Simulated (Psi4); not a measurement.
# revPBE/def2-SVP (core potential) run of HfHCl3O (SMILES Cl[Hf](Cl)(Cl)O)

What is the energy change on altering one bond length of HfHCl3O at revPBE/def2-SVP (core potential)? 

Program for the calculation: Psi4 1.11.

19 further runs of the same task are left out: 19 that didn't finish. Runs told in other sessions of the task aren't counted.

**1. Starting point**

HfHCl3O has 6 atoms, charge 0, and is taken as a singlet. SMILES: `Cl[Hf](Cl)(Cl)O`. The shape is that of a PBE0-D4/def2-TZVP optimisation.

Bond lengths: Cl1–Hf2 2.337 Å, Hf2–Cl3 2.337 Å, Hf2–Cl4 2.337 Å, Hf2–O5 1.881 Å, O5–H6 0.953 Å. Angles: Cl1–Hf2–Cl3 109.7°, Cl1–Hf2–Cl4 109.7°, Cl1–Hf2–O5 109.2°, Cl3–Hf2–Cl4 109.7°, Cl3–Hf2–O5 109.2°, Cl4–Hf2–O5 109.2°, Hf2–O5–H6 179.9°.

**2. A single-point energy at revPBE/def2-SVP (core potential)**

calc.inp

```
memory 2.2 GB

molecule {
  Cl     0.876760    -0.101050    -2.336560
  Hf    -0.022850    -0.350510    -0.194310
  Cl    -2.262380    -0.999350    -0.349730
  Cl     1.185990    -1.965090     0.985740
  O      0.084060     1.291990     0.717110
  H      0.138420     2.124020     1.177740
  units angstrom
  symmetry c1
}

set {
  reference rks
  puream true
  e_convergence 1e-09
  d_convergence 1e-08
  scf_type pk
  dft_radial_points 99
  dft_spherical_points 590
}

energy_value, wavefunction = energy("revpbe/def2-SVP", return_wfn=True)
```

Started as:

```console
$ psi4 -i calc.inp -o calc.out -n 1
```

calc.out, shortened:

```text
[...]
    !!!  WARNING: ECP capability is in beta. Please check occupations closely.  !!!
[...]
  Running in c1 symmetry.
[...]
  Nuclear repulsion =  361.304236897644159
[...]
  Multiplicity = 1
[...]
  Nalpha       = 36
  Nbeta        = 36
[...]
    Number of basis functions: 105
[...]
   @RKS iter   1: -1503.76069560875067   -2.64958e-01   7.87958e-03 ADIIS/DIIS
[...]
   @RKS iter  13: -1504.03598351801156   -5.00222e-12   1.49716e-09 DIIS
[...]
    Orbital Energies [Eh]
    ---------------------
    Doubly Occupied:
       1A   -100.655804     2A   -100.655775     3A   -100.655773
       4A    -18.808748     5A     -9.179535     6A     -9.179516
       7A     -9.179513     8A     -6.999095     9A     -6.999082
      10A     -6.999078    11A     -6.996564    12A     -6.996560
      13A     -6.996538    14A     -6.996242    15A     -6.996238
      16A     -6.996236    17A     -2.402689    18A     -1.297999
      19A     -1.288655    20A     -1.288655    21A     -0.905186
      22A     -0.739985    23A     -0.731308    24A     -0.731306
      25A     -0.493433    26A     -0.352994    27A     -0.344506
      28A     -0.344506    29A     -0.329992    30A     -0.329987
      31A     -0.307941    32A     -0.307940    33A     -0.305415
      34A     -0.290222    35A     -0.290220    36A     -0.286846
[...]
  @RKS Final Energy: -1504.03598351801156
   => Energetics <=
    Nuclear Repulsion Energy =            361.3042368976441594
    One-Electron Energy =               -2810.5664140621520346
    Two-Electron Energy =                1044.7365032325619723
    DFT Exchange-Correlation Energy =     -99.5103095860653610
    Empirical Dispersion Energy =           0.0000000000000000
    VV10 Nonlocal Energy =                  0.0000000000000000
    Total Energy =                      -1504.0359835180115624
[...]
 Multipole Moments:
 ------------------------------------------------------------------------------------
     Multipole            Electronic (a.u.)      Nuclear  (a.u.)        Total (a.u.)
 ------------------------------------------------------------------------------------
 L = 1.  Multiply by 2.5417464519 to convert [e a0] to [Debye]
 Dipole X            :          1.1350711           -1.0679408            0.0671303
 Dipole Y            :         17.4431806          -16.4137509            1.0294296
 Dipole Z            :          9.6812878           -9.1107516            0.5705362
 Magnitude           :                                                    1.1788738
[...]
```

Run time: 12 s. Hardware: 1 thread of Intel Xeon 6975P-C (Granite Rapids), shared host; peak memory 0.79 GiB.

**3. The distorted shape at the same level**

input.json

```json
{
 "schema_name": "qcschema_input",
 "schema_version": 1,
 "molecule": {
  "schema_name": "qcschema_molecule",
  "schema_version": 2,
  "symbols": ["Cl", "Hf", "Cl", "Cl", "O", "H"],
  "geometry": [1.91187371, -0.12023571, -5.02278244, -0.04318024, -0.6623679, -0.36719268, -4.27527859, -1.8884978, -0.66089392, 2.24119629, -3.71348191, 1.86277863, 0.15885038, 2.44150726, 1.3551415, 0.26157589, 4.01381608, 2.22560605],
  "molecular_charge": 0,
  "molecular_multiplicity": 1,
  "fix_symmetry": "c1"
 },
 "driver": "energy",
 "model": {
  "method": "revpbe",
  "basis": "def2-SVP"
 },
 "keywords": {
  "reference": "rks",
  "puream": true,
  "e_convergence": 1e-09,
  "d_convergence": 1e-08,
  "scf_type": "pk",
  "dft_radial_points": 99,
  "dft_spherical_points": 590,
  "scf_properties": ["DIPOLE", "MULLIKEN_CHARGES", "MAYER_INDICES"]
 }
}
```

Started as:

```console
$ psi4 --qcschema input.json -n 1 --memory 2200MB
```

stdout, shortened:

```text
[...]
    !!!  WARNING: ECP capability is in beta. Please check occupations closely.  !!!
[...]
  Running in c1 symmetry.
[...]
  Nuclear repulsion =  347.778877733413310
[...]
  Multiplicity = 1
[...]
  Nalpha       = 36
  Nbeta        = 36
[...]
    Number of basis functions: 105
[...]
   @RKS iter   1: -1503.70757329087860   -3.15235e-01   8.31865e-03 ADIIS/DIIS
[...]
   @RKS iter  13: -1504.01865689828628   -4.36557e-11   9.89642e-09 DIIS
[...]
  @RKS Final Energy: -1504.01865689828628
   => Energetics <=
    Nuclear Repulsion Energy =            347.7788777334133101
    One-Electron Energy =               -2783.4240593061585969
    Two-Electron Energy =                1031.0700899581559042
    DFT Exchange-Correlation Energy =     -99.4435652836971684
    Empirical Dispersion Energy =           0.0000000000000000
    VV10 Nonlocal Energy =                  0.0000000000000000
    Total Energy =                      -1504.0186568982862809
[...]
 Multipole Moments:
 ------------------------------------------------------------------------------------
     Multipole            Electronic (a.u.)      Nuclear  (a.u.)        Total (a.u.)
 ------------------------------------------------------------------------------------
 L = 1.  Multiply by 2.5417464519 to convert [e a0] to [Debye]
 Dipole X            :         -1.3470584            1.1404471           -0.2066113
 Dipole Y            :         16.7297573          -15.8013717            0.9283857
 Dipole Z            :         15.5738132          -14.3696148            1.2041984
 Magnitude           :                                                    1.5344973
[...]
  Mulliken Charges: (a.u.)
   Center  Symbol    Alpha    Beta     Spin     Total
       1    CL     8.67053  8.67053  0.00000 -0.34105
       2    HF     5.56468  5.56468  0.00000  0.87065
       3    CL     8.60529  8.60529  0.00000 -0.21057
       4    CL     8.60529  8.60529  0.00000 -0.21058
       5     O     4.15292  4.15292  0.00000 -0.30585
       6     H     0.40130  0.40130  0.00000  0.19740
   Total alpha = 36.00000, Total beta = 36.00000, Total charge =  0.00000
  Mayer Bond Indices:
[...]
```

The result, in JSON:

```text
{
 "driver": "energy",
 "model": {
  "method": "revpbe",
  "basis": "def2-SVP"
 },
 "success": true,
 "return_result": -1504.0186568982863,
 "properties": {
  "calcinfo_nbasis": 105,
  "calcinfo_nmo": 105,
  "calcinfo_nalpha": 36,
  "calcinfo_nbeta": 36,
  "calcinfo_natom": 6,
  "nuclear_repulsion_energy": 347.7788777334133,
  "return_energy": -1504.0186568982863,
  "scf_one_electron_energy": -2783.4240593061586,
  "scf_two_electron_energy": 1031.070089958156,
  "scf_xc_energy": -99.44356528369717,
  "scf_dipole_moment": [-0.2066113062951025, 0.9283856652209437, 1.2041984134889088],
  "scf_total_energy": -1504.0186568982863,
  "scf_iterations": 13
 }
}
```

Run time: 11 s. Hardware: 1 thread of Intel Xeon 6975P-C (Granite Rapids), shared host; peak memory 0.78 GiB.

**4. Summary of results**

At revPBE/def2-SVP (core potential):

```
                                                           quantity           value
                                          first shape: total energy  -1504.03598 Eh
                                         first shape: dipole moment          3.00 D
                                           first shape: HOMO energy        -7.81 eV
                                           first shape: LUMO energy        -2.07 eV
                                         first shape: HOMO–LUMO gap         5.73 eV
                                      distorted shape: total energy  -1504.01866 Eh
                                     distorted shape: dipole moment          3.90 D
                                       distorted shape: HOMO energy        -7.01 eV
                                       distorted shape: LUMO energy        -2.62 eV
                                     distorted shape: HOMO–LUMO gap         4.39 eV
energy change with the Cl1–Hf2 bond stretched from 2.337 to 2.687 Å        0.471 eV
```

**Reading.** With the Cl1–Hf2 bond stretched from 2.337 to 2.687 Å the energy rises by 0.47 eV (45.5 kJ/mol). The first shape isn't relaxed at this level, so the change isn't measured from a minimum.
